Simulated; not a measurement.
**ZnHgO3: what a guessed cell relaxes into**

Where does this trial cell of ZnHgO3 go when cell and atoms are let free?

Computed with an electronic-structure code (DFT PBE, scalar-relativistic, plane waves, PAW, unless a step's input says otherwise).

## 1. Starting point

Symmetry: I4/mcm, No. 140, tetragonal system. Conventional cell: a = 5.424 Å, b = 5.424 Å, c = 7.671 Å, α = 90.00°, β = 90.00°, γ = 90.00°. Zn (site symmetry 4/m) has 6 O at 1.92 to 1.94 Å in its first shell of neighbours. Hg (site symmetry -42m) has 8 O at 2.52 to 2.71 Å in its first shell of neighbours. O (site symmetry m2m) is surrounded by 2 Zn at 1.94 Å and 2 Hg at 2.52 Å. O (site symmetry 422) has 2 Zn at 1.92 Å and 4 Hg at 2.71 Å in its first shell of neighbours.

Structure file:

```xyz
10
Lattice="-2.7120 2.7120 3.8354 2.7120 -2.7120 3.8354 2.7120 2.7120 -3.8354" Properties=species:S:1:pos:R:3 pbc="T T T"
Zn    0.0000    0.0000    3.8354
Zn    0.0000    0.0000    0.0000
Hg    0.0000    2.7120    1.9177
Hg    2.7120    0.0000    1.9177
O     1.5519   -1.1601    3.8354
O     1.1601    1.5519    3.8354
O     0.0000    0.0000    5.7531
O     1.1601    3.8722    0.0000
O     1.5519    1.1601    0.0000
O     0.0000    0.0000    1.9177
```

Recipe of the guess: perovskite family, tilts a0a0c- (I4/mcm, No. 140). The dimensions are guesses.

## 2. The guess as it stands, on a coarse mesh

Input file input.yaml:

```yaml
crystal:
  lattice:
    - [-2.71202146, 2.71202146, 3.83537753]
    - [2.71202146, -2.71202146, 3.83537753]
    - [2.71202146, 2.71202146, -3.83537753]
  atoms:
    - { symbol: Zn, position: [0.5, 0.5, 0.0] }
    - { symbol: Zn, position: [0.0, 0.0, 0.0] }
    - { symbol: Hg, position: [0.75, 0.25, 0.5] }
    - { symbol: Hg, position: [0.25, 0.75, 0.5] }
    - { symbol: O, position: [0.28611204, 0.78611204, 0.07222408] }
    - { symbol: O, position: [0.78611204, 0.71388796, 0.5] }
    - { symbol: O, position: [0.75, 0.75, 0.0] }
    - { symbol: O, position: [0.71388796, 0.21388796, 0.92777592] }
    - { symbol: O, position: [0.21388796, 0.28611204, 0.5] }
    - { symbol: O, position: [0.25, 0.25, 0.0] }
basis:
  ecutwfc: 420
kpoints:
  mp_grid: { grid: [4, 4, 4] }
hamiltonian:
  xc: pbe
scf:
  occupations: { method: gaussian, width: 0.1 }
  lower_state_search: "off"
output:
  forces: true
  stress: true
  eigenvalues: true
```

On the command line:

```
$ dft run input.yaml --threads 1 --pin off --max-ram 2560MiB --backend cpu --events-out ev --progress --plain --runs-dir out
```

Standard output, cut to the lines that bear on the results:

```text
Warning: RAYON_NUM_THREADS=1 ignored (pool sized by the plan → 1); use --threads N
[...]
Pseudopotentials: kind: paw
Pseudopotential: Zn, paw, valence charge 12, recommended cutoff 420 eV (normal), Zn.paw
Pseudopotential: Hg, paw, valence charge 20, recommended cutoff 420 eV (normal), Hg.paw
Pseudopotential: O, paw, valence charge 6, recommended cutoff 420 eV (normal), O.paw
Functional definition: PBE
[...]
Crystal: 10 atoms, lattice volume = 112.838 Å³
Basis set: ecut = 420 eV, 2229 PW (Γ), exchange–correlation on 80×80×80 points (8 copies of the dense FFT grid, shifted against one another)
Bands: 60, of which v1, the nominal top of the filled ones, is band 50 counted from 1 (49 counted from 0)
Symmetry: 16 space group operations
[...]
Entropy (-TS):   -0.061612 eV (-6.161 meV/atom)
Fermi energy:    10.163952 eV
[...]
--- Forces (eV/Å), atoms counted from 1 ---
  atom   1  Zn    -0.00000000     0.00000000     0.00000000
  atom   2  Zn    -0.00000000    -0.00000000     0.00000000
  atom   3  Hg    -0.00000000     0.00000000     0.00000000
  atom   4  Hg     0.00000000     0.00000000     0.00000000
  atom   5  O      0.70172047     0.70172047     0.00000000
  atom   6  O     -0.70172047     0.70172047     0.00000000
  atom   7  O      0.00000000     0.00000000     0.00000000
  atom   8  O     -0.70172047    -0.70172047     0.00000000
[...]
--- Stress (GPa, compression-positive) ---
        7.685458       0.000000       0.000000
        0.000000       7.685458      -0.000000
        0.000000       0.000000       5.868544
  P = ⅓ Tr σ = 7.0798 GPa (70.798 kbar)
--- Band table (eV; the first three rows and the last of 13) ---
[...]
```

Wall time 10 s (1 thread of Arm Neoverse N1, shared host); peak memory 0.41 GiB.

From the probe: pressure 7.1 GPa, largest force 0.99 eV/Å, gap on this mesh none (metal). A cheap, loose relaxation comes first.

(Continued in part 2 of 3.)
